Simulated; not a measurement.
**C6H5NO3: small, medium and large basis sets**

Aim: see how fast density functionals converge with the basis set for C6H5NO3.

Method: one geometry, several basis sets; program: unnamed code, Gaussian basis.

Plan: PBE0-D4/def2-SVP; ωB97M-V/def2-SVP; PBE0-D4/def2-QZVPP; ωB97M-V/def2-QZVPP; the functionals' def2-TZVPP values are taken from earlier runs.

1 further run of the same task is left out (it didn't finish).

## 1. The relaxed structure

All runs share one geometry, relaxed beforehand with PBE0-D4 in a triple-zeta def2 set.

SMILES `O=[N+]([O-])c1ccccc1O`, 15 atoms, charge 0, spin multiplicity 1.

Atoms are counted from 1 here; the program's logs count them from 0.

Bond lengths: O1–N2 1.215 Å, N2–O3 1.209 Å, N2–C4 1.460 Å, C4–C5 1.387 Å, C4–C9 1.399 Å, C5–C6 1.380 Å, C5–H11 1.082 Å, C6–C7 1.389 Å, C6–H12 1.082 Å, C7–C8 1.381 Å, C7–H13 1.084 Å, C8–C9 1.394 Å, C8–H14 1.086 Å, C9–O10 1.340 Å, O10–H15 0.962 Å. Angles: O1–N2–O3 125.1°, O1–N2–C4 116.9°, O3–N2–C4 118.0°, N2–C4–C5 117.2°, N2–C4–C9 121.8°, C5–C4–C9 121.1°, C4–C5–C6 120.5°, C4–C5–H11 117.8°, C6–C5–H11 121.6°, C5–C6–C7 119.0°, C5–C6–H12 120.2°, C7–C6–H12 120.7°, C6–C7–C8 120.5°, C6–C7–H13 120.2°, C8–C7–H13 119.3°, C7–C8–C9 121.2°, C7–C8–H14 120.1°, C9–C8–H14 118.6° and more.

## 2. PBE0-D4 in def2-SVP

in.yaml

```yaml
crystal:
  periodic: [false, false, false]
  atoms:
    - {symbol: O, position_ang: [0.582511, -2.846083, 1.115163]}
    - {symbol: N, position_ang: [1.132935, -1.955823, 0.498584]}
    - {symbol: O, position_ang: [2.277484, -1.984666, 0.108872]}
    - {symbol: C, position_ang: [0.331499, -0.776384, 0.186141]}
    - {symbol: C, position_ang: [-1.038729, -0.954111, 0.069282]}
    - {symbol: C, position_ang: [-1.858430, 0.107855, -0.252916]}
    - {symbol: C, position_ang: [-1.294377, 1.363487, -0.436677]}
    - {symbol: C, position_ang: [0.067516, 1.547604, -0.300639]}
    - {symbol: C, position_ang: [0.913470, 0.483331, 0.008786]}
    - {symbol: O, position_ang: [2.232281, 0.659709, 0.169970]}
    - {symbol: H, position_ang: [-1.435188, -1.946757, 0.236287]}
    - {symbol: H, position_ang: [-2.925433, -0.039819, -0.357466]}
    - {symbol: H, position_ang: [-1.921517, 2.211755, -0.684977]}
    - {symbol: H, position_ang: [0.500245, 2.534777, -0.432804]}
    - {symbol: H, position_ang: [2.435734, 1.595123, 0.072384]}
basis:
  gaussian: {orbitals: def2-SVP}
hamiltonian: {xc: pbe0, dispersion: d4}
output: {orbitals: {seedname: orbitals}}
```

Started as:

```
$ dft run in.yaml --threads 2 --pin off --events-out ev --progress --plain --max-ram 32768MiB --backend cpu
```

Further steps of the session: ωB97M-V in def2-SVP; PBE0-D4 in def2-QZVPP; ωB97M-V in def2-QZVPP.

Q: Predict the results of all the runs planned. Wanted: PBE0-D4: double and triple zeta above quadruple; ωB97M-V: double and triple zeta above quadruple.

**Answer**, as computed:

| quantity | value |
| --- | --- |
| PBE0-D4: double and triple zeta above quadruple | 16.43, 0.72 eV |
| ωB97M-V: double and triple zeta above quadruple | 16.86, 0.67 eV |

What this shows: For PBE0-D4 the step from double to triple zeta gains 15.71 eV and the next only 0.72 eV. Total energies overstate the basis error of differences, where much of it tends to cancel.

Wall times with 15 atoms in the input: PBE0-D4/def2-SVP single point, 10 s on 2 threads; PBE0-D4/def2-TZVPP single point, 15 s on one NVIDIA H100 GPU, with 2 threads; wB97M-V/def2-TZVPP single point, 20 s on one NVIDIA H100 GPU, with 2 threads; wB97M-V/def2-SVP single point, 25 s on 2 threads; PBE0-D4/def2-QZVPP single point, 27 s on one NVIDIA H100 GPU, with 2 threads; wB97M-V/def2-QZVPP single point, 27 s on one NVIDIA H100 GPU, with 2 threads. They ran on 2 threads of AMD EPYC 7R13, plus one NVIDIA H100 GPU for 4 of the runs. This isn't a like-for-like benchmark. The hosts and some GPUs were shared with other jobs. The program was a development build.
